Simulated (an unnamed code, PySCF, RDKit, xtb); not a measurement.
# Which structure has the formula CHBrGe?, part 2 of 2

Given the formula CHBrGe and nothing else, which arrangement of the atoms is the most stable in the gas at 400 K, and what are its properties?

xtb, the unnamed code and PySCF; isolated molecules. Earlier steps stand in the parts before.

### Step 13. Frequencies after a tight-binding relaxation (GFN2-xTB)

Input file start.xyz:

```xyz
4
c454
C     -0.061617    -0.156853    -0.045955
Br     0.140042     1.532482     0.869664
Ge    -1.505588     0.139695    -1.083529
H      0.688803    -0.901664     0.230250
```

Started as:

```bash
$ xtb start.xyz --gfn 2 --ohess tight
```

The log of the run, shortened:

```text
* xtb version 6.7.1
[...]
          :  # basis functions                  25          :
[...]
          :  # electrons                        16          :
[...]
          :  Hamiltonian                  GFN2-xTB          :
[...]
          :  net charge                          0          :
          :  unpaired electrons                  0          :
[...]
   *** convergence criteria satisfied after 18 iterations ***
[...]
   *** GEOMETRY OPTIMIZATION CONVERGED AFTER 8 ITERATIONS ***
[...]
   *** convergence criteria satisfied after 3 iterations ***
[...]
         ::                     SUMMARY                     ::
         :::::::::::::::::::::::::::::::::::::::::::::::::::::
         :: total energy              -8.606177968492 Eh    ::
         :: gradient norm              0.000272046137 Eh/a0 ::
         :: HOMO-LUMO gap              2.720465489045 eV    ::
         ::.................................................::
         :: SCC energy                -8.649219931541 Eh    ::
         :: -> isotropic ES           -0.005455736395 Eh    ::
         :: -> anisotropic ES         -0.000401211310 Eh    ::
         :: -> anisotropic XC         -0.003787623140 Eh    ::
         :: -> dispersion             -0.002559784443 Eh    ::
         :: repulsion energy           0.043041963049 Eh    ::
         :: add. restraining           0.000000000000 Eh    ::
         :: total charge              -0.000000000000 e     ::
         :::::::::::::::::::::::::::::::::::::::::::::::::::::
[...]
         8        2.0000           -0.3484233              -9.4811 (HOMO)
         9                         -0.2484473              -6.7606 (LUMO)
[...]
     #   Z          covCN         q      C6AA      α(0)
     1   6          2.734    -0.147    31.748     9.225
     2  35          1.665    -0.147   189.140    22.175
     3  32          1.658     0.242   251.473    33.169
     4   1          0.926     0.053     2.288     2.365
[...]
molecular dipole:
                 x           y           z       tot (Debye)
 q only:       -0.599      -0.297      -0.617
   full:       -0.953      -0.713      -1.089       4.101
molecular quadrupole (traceless):
[...]
          | TOTAL ENERGY               -8.606177968455 Eh   |
          | TOTAL ENTHALPY             -8.587501730613 Eh   |
          | TOTAL FREE ENERGY          -8.621618757846 Eh   |
          | GRADIENT NORM               0.000272657160 Eh/α |
[...]
```

### Step 14. Electronic excitations (TD-CAM-B3LYP/def2-SVPD)

An in-house driver calls PySCF's response routines at TD-CAM-B3LYP/def2-SVPD; it has no typed input.

The log of the run:

```text
coarse grid: 22400 points
cycle   1  E = -4689.3795272004  dE = -1.511e+00  |g| = 4.226e-01  |ddm| = 2.419e+00
cycle   2  E = -4689.3641193769  dE =  1.541e-02  |g| = 5.082e-01  |ddm| = 1.023e+00
cycle   3  E = -4689.4134180173  dE = -4.930e-02  |g| = 9.016e-02  |ddm| = 5.805e-01
cycle   4  E = -4689.4155030727  dE = -2.085e-03  |g| = 2.838e-02  |ddm| = 1.053e-01
cycle   5  E = -4689.4157269812  dE = -2.239e-04  |g| = 7.671e-03  |ddm| = 3.363e-02
cycle   6  E = -4689.4157440792  dE = -1.710e-05  |g| = 1.554e-03  |ddm| = 1.230e-02
cycle   7  E = -4689.4157457936  dE = -1.714e-06  |g| = 6.628e-04  |ddm| = 4.614e-03
final grid: 42696 points
cycle   8  E = -4689.4156800479  dE = -1.909e-07  |g| = 5.903e-04  |ddm| = 1.948e-03
cycle   9  E = -4689.4156800146  dE =  3.328e-08  |g| = 7.979e-04  |ddm| = 1.587e-03
cycle  10  E = -4689.4156801728  dE = -1.582e-07  |g| = 1.246e-04  |ddm| = 8.544e-04
cycle  11  E = -4689.4156801787  dE = -5.828e-09  |g| = 6.146e-05  |ddm| = 1.799e-04
cycle  12  E = -4689.4156801816  dE = -2.993e-09  |g| = 1.596e-05  |ddm| = 2.039e-04
cycle  13  E = -4689.4156801817  dE = -7.276e-11  |g| = 3.465e-06  |ddm| = 4.022e-05
converged SCF energy = -4689.4156801817

Static polarisability (au): isotropic 67.282, principal 51.174 57.804 92.867

Singlet excitations
state   eV       nm        f      main configurations
  1   1.8759    660.9   0.00101   H->L 0.98
  2   3.9475    314.1   0.02789   H-1->L 0.60, H->L+1 0.38
  3   4.2898    289.0   0.08468   H->L+1 0.54, H-1->L 0.32, H-2->L 0.11
  4   4.5129    274.7   0.00356   H->L+2 0.90
  5   5.0885    243.7   0.02542   H-1->L+1 0.96
  6   5.3093    233.5   0.10599   H-2->L 0.84
  7   5.6646    218.9   0.00076   H-3->L 0.77, H->L+3 0.18
  8   5.9114    209.7   0.02160   H->L+3 0.67, H-3->L 0.20

Triplet excitations (Tamm-Dancoff, eV): 1.5357 2.1115 2.9803
```

The roots found:

| excited state | energy (eV) | strength |
| --- | --- | --- |
| 1 | 1.876 | 0.0010 |
| 2 | 3.947 | 0.0279 |
| 3 | 4.290 | 0.0847 |
| 4 | 4.513 | 0.0036 |
| 5 | 5.088 | 0.0254 |
| 6 | 5.309 | 0.1060 |
| 7 | 5.665 | 0.0008 |
| 8 | 5.911 | 0.0216 |

### Step 15. NMR shieldings (GIAO PBE0/pcSseg-1)

An in-house driver calls PySCF's response routines at GIAO PBE0/pcSseg-1; it has no typed input.

The log of the run:

```text
coarse grid: 22400 points
cycle   1  E = -4688.6098224272  dE = -1.672e+00  |g| = 1.090e+00  |ddm| = 2.298e+00
cycle   2  E = -4688.4218846725  dE =  1.879e-01  |g| = 1.174e+00  |ddm| = 1.411e+00
cycle   3  E = -4688.6064527783  dE = -1.846e-01  |g| = 5.247e-01  |ddm| = 1.382e+00
cycle   4  E = -4688.6851247423  dE = -7.867e-02  |g| = 1.034e-01  |ddm| = 5.425e-01
cycle   5  E = -4688.6869443206  dE = -1.820e-03  |g| = 3.940e-02  |ddm| = 1.032e-01
cycle   6  E = -4688.6872216820  dE = -2.774e-04  |g| = 6.564e-03  |ddm| = 3.706e-02
cycle   7  E = -4688.6872264504  dE = -4.768e-06  |g| = 1.253e-03  |ddm| = 7.765e-03
final grid: 42696 points
cycle   8  E = -4688.6871828126  dE =  1.182e-06  |g| = 2.326e-03  |ddm| = 4.457e-03
cycle   9  E = -4688.6871764769  dE =  6.336e-06  |g| = 5.126e-03  |ddm| = 8.163e-03
cycle  10  E = -4688.6871845207  dE = -8.044e-06  |g| = 5.685e-04  |ddm| = 5.221e-03
cycle  11  E = -4688.6871845979  dE = -7.722e-08  |g| = 7.203e-05  |ddm| = 6.114e-04
cycle  12  E = -4688.6871845990  dE = -1.074e-09  |g| = 1.131e-05  |ddm| = 5.756e-05
cycle  13  E = -4688.6871845990  dE = -3.456e-11  |g| = 3.307e-06  |ddm| = 1.435e-05
converged SCF energy = -4688.6871845990

GIAO shielding tensors (ppm)
atom      isotropic    diamagn.    paramagn.     s11        s22        s33       span
  0 C       13.591     256.763    -243.172   -195.662    111.869    124.567    320.229
  1 Br    2924.967    3122.040    -197.073   2265.074   3095.468   3414.357   1149.283
  2 Ge     255.679    2755.163   -2499.484    -65.988    400.308    432.717    498.704
  3 H       23.019      29.373      -6.355     20.956     22.039     26.060      5.104
```

Isotropic shieldings (absolute, not shifts; non-relativistic, which misses 10 ppm and more beside bromine and heavier atoms):

| atoms | shielding (ppm) |
| --- | --- |
| C1 | 13.6 |
| Br2 | 2925.0 |
| Ge3 | 255.7 |
| H4 | 23.02 |

### Step 16. The cation at the same geometry (PBE0/def2-TZVPD)

Input file input.yaml:

```yaml
crystal:
  periodic: [false, false, false]
  atoms:
    - symbol: C
      position_ang: [-0.061617, -0.156853, -0.045955]
    - symbol: Br
      position_ang: [0.140042, 1.532482, 0.869664]
    - symbol: Ge
      position_ang: [-1.505588, 0.139695, -1.083529]
    - symbol: H
      position_ang: [0.688803, -0.901664, 0.230250]
basis:
  gaussian:
    orbitals: def2-TZVPD
total_charge: 1
magnetization:
  spin_polarized: true
  initial_magnetization: 1
hamiltonian:
  xc: {name: PBE0}
```

Started as:

```bash
$ dft run input.yaml --threads 1 --pin off --max-ram 2610MiB --events-out events.jsonl --progress --plain --runs-dir runs
```

The log of the run:

```text
Warning: RAYON_NUM_THREADS=1 ignored (pool sized by the plan → 1); use --threads N
[... 2 set-up lines as earlier in the session ...]
  parameter a = 0.25
  parameter kappa = 0.804
  parameter beta = 0.06672455060314922
  exchange = (1 - a)*pbe_x(kappa = kappa, mu = beta*pi^2/3) + a*exact_x
  correlation = pbe_c(beta = beta)
1123 factors; their error is unknown
mean field evaluation 1: about -127570.6505 eV, gradient 5.7e1 eV
mean field evaluation 2: about -127464.8913 eV, gradient 1.2e2 eV
mean field evaluation 4: about -127585.0851 eV, gradient 3.0e1 eV
mean field evaluation 8: about -127591.1002 eV, gradient 4.9e-1 eV
mean field evaluation 16: about -127591.6519 eV, gradient 3.2e-3 eV
mean field -127591.65185751 eV, -4688.9067210355 hartree, gradient 3.3e-5 eV, S^2 0.755723; 0 other end points of the search recorded, 0 dependent functions left out
reference -127591.65188169 eV, -4688.9067219243 hartree; 37, 36 occupied and 120, 121 virtual orbitals, 1123 factors
Total energy: -127591.65188169 eV, -4688.9067219243 hartree
```

It took 14 s on 1 thread of Arm Neoverse V1, shared host; peak memory 0.49 GiB.

Difference from the parent: 8.06 eV.

### Step 17. The anion at the same geometry (PBE0/def2-TZVPD)

input.yaml, as its differences from that of step 16:

```diff
@@ -14,3 +14,7 @@
     orbitals: def2-TZVPD
-total_charge: 1
+scf:
+  lower_state_search: off
+total_charge: -1
+hamiltonian:
+  xc: pbe0
 magnetization:
@@ -18,3 +22 @@
   initial_magnetization: 1
-hamiltonian:
-  xc: {name: PBE0}
```

Started as:

```bash
$ dft run input.yaml --threads 1 --pin off --max-ram 2610MiB --events-out events.jsonl --progress --plain --runs-dir runs
```

The log of the run, shortened:

```text
Warning: RAYON_NUM_THREADS=1 ignored (pool sized by the plan → 1); use --threads N
[... 2 set-up lines as earlier in the session ...]
[...]
1123 factors; their error is unknown
[...]
mean field -127600.67522482 eV, -4689.2383236679 hartree, gradient 5.7e-6 eV, S^2 0.766774; 0 other end points of the search recorded, 0 dependent functions left out
reference -127600.67526399 eV, -4689.2383251074 hartree; 38, 37 occupied and 119, 120 virtual orbitals, 1123 factors
Total energy: -127600.67526399 eV, -4689.2383251074 hartree
Checks for a lower state left out: stability, starts, cluster_reference, orbital_swaps, neighbouring_geometries, increment
```

Wall time 9 s (1 thread of Arm Neoverse V1, shared host).

Parent less the species with the added electron: 0.96 eV.

### Step 18. The triplet at the same geometry (PBE0/def2-TZVPD)

Input file input.yaml:

```yaml
basis:
  gaussian:
    orbitals: def2-TZVPD
crystal:
  periodic: [false, false, false]
  atoms:
    - {symbol: C, position_ang: [-0.061617, -0.156853, -0.045955]}
    - {symbol: Br, position_ang: [0.140042, 1.532482, 0.869664]}
    - {symbol: Ge, position_ang: [-1.505588, 0.139695, -1.083529]}
    - {symbol: H, position_ang: [0.688803, -0.901664, 0.230250]}
magnetization:
  spin_polarized: true
  initial_magnetization: 2
hamiltonian:
  xc: {name: PBE0}
```

Started as:

```bash
$ dft run input.yaml --threads 1 --pin off --max-ram 2610MiB --events-out events.jsonl --progress --plain --runs-dir runs
```

The log of the run, shortened:

```text
Warning: RAYON_NUM_THREADS=1 ignored (pool sized by the plan → 1); use --threads N
[... 7 set-up lines as earlier in the session ...]
1123 factors; their error is unknown
mean field evaluation 1: about -127591.0807 eV, gradient 3.7e1 eV
mean field evaluation 2: about -127575.5110 eV, gradient 5.9e1 eV
mean field evaluation 4: about -127597.7117 eV, gradient 2.2e0 eV
mean field evaluation 8: about -127597.7661 eV, gradient 8.6e-2 eV
mean field evaluation 16: about -127598.3119 eV, gradient 3.9e-4 eV
mean field -127598.31185133 eV, -4689.1514712944 hartree, gradient 3.6e-5 eV, S^2 2.009672; 4 other end points of the search recorded, 0 dependent functions left out
reference -127598.31188651 eV, -4689.1514725869 hartree; 38, 36 occupied and 119, 121 virtual orbitals, 1123 factors
Total energy: -127598.31188651 eV, -4689.1514725869 hartree
```

Run time: 21 s. Hardware: 1 thread of Arm Neoverse V1, shared host; peak memory 0.5 GiB.

It lies 1.40 eV above the singlet.

### Step 19. Stability of the closed-shell solution (PBE0/def2-SVP)

Input file run.py:

```python
from pyscf import gto, dft

mol = gto.M(
    atom='''
C     -0.061617    -0.156853    -0.045955
Br     0.140042     1.532482     0.869664
Ge    -1.505588     0.139695    -1.083529
H      0.688803    -0.901664     0.230250
''',
    verbose=3,
    charge=0,
    max_memory=1860,
    basis='def2-svp',
    spin=0,
)

mf = dft.RKS(mol, xc='pbe0')
mf = mf.density_fit(auxbasis='def2-universal-jkfit')
mf.grids.level = 3
mf.max_cycle = 100
mf.kernel()
if not mf.converged:
    mf = mf.newton().run(mf.mo_coeff, mf.mo_occ)

e_tot = mf.e_tot
print('E(%s) = %.9f' % ('PBE0', e_tot))
mo_i, mo_e, stable_i, stable_e = mf.stability(internal=True, external=True, return_status=True)
print('stable: internal', stable_i, 'external', stable_e)
```

Started as:

```bash
$ OMP_NUM_THREADS=1 python run.py
```

The log of the run:

```text
converged SCF energy = -4688.58477171976
E(PBE0) = -4688.584771720
<class 'pyscf.df.df_jk.DFRKS'> wavefunction is stable in the internal stability analysis
<class 'pyscf.df.df_jk.DFRKS'> wavefunction is stable in the real -> complex stability analysis
<class 'pyscf.df.df_jk.DFRKS'> wavefunction is stable in the RHF/RKS -> UHF/UKS stability analysis
stable: internal True external True
```

### Step 20. Summary of results

What follows sums up all 2 parts.

| quantity | value |
| --- | --- |
| lowest structure found | [Ge][CH][Br] ‡, singlet, Cs |
| next finalist | [CH]#[Ge][Br], singlet, 13.6 kcal/mol higher in G |
| share at equilibrium, among the finalists | 100.0 % |
| funnel | 15 starts, 5 minima at GFN2-xTB, 7 screening runs, 3 relaxed, 3 ranked |
| harmonic wavenumbers, lowest and highest (PBE0-D3(BJ)/def2-SVP) | 72 and 3245 cm⁻¹ |
| rotational constants, same geometry | 0.8493, 0.05231, 0.04927 cm⁻¹ |
| dipole moment (PBE0/def2-TZVPD) | 1.44 D |
| HOMO energy (PBE0/def2-TZVPD) | -6.09 eV |
| LUMO energy (PBE0/def2-TZVPD) | -2.72 eV |
| HOMO–LUMO gap (PBE0/def2-TZVPD) | 3.37 eV |
| lowest excitation (TD-CAM-B3LYP/def2-SVPD) | 1.88 eV (f = 0.001) |
| strongest of the states computed, same level | 5.31 eV (f = 0.106) |
| lowest triplet excitation, same level, Tamm-Dancoff | 1.54 eV |
| vertical ionisation energy | 8.06 eV |
| vertical electron affinity | 0.96 eV |
| vertical triplet less singlet | +1.40 eV |

`[Ge][CH][Br]` ‡ comes out lowest. The margin of 13.6 kcal/mol over the next finalist is beyond the usual error of the last level; it says nothing of structures that weren't ranked. PBE0-D3(BJ)/def2-SVP, HF/def2-TZVPP and MP2/def2-TZVPP already put its bonding pattern lowest among the structures in one piece. A large T1 diagnostic among the finalists warns that one reference determinant may not suffice. It concerns: the finalist [CH]#[Ge][Br] (singlet). Lowest found is not proven lowest: the search is finite, and each finalist counts with one conformer. The lowest isomer need not be the one that is made and kept in a bottle, which depends on barriers.

‡ marks the bonded skeleton alone, with all bonds drawn single: no Lewis structure was assigned that passes a check against the bond lengths.
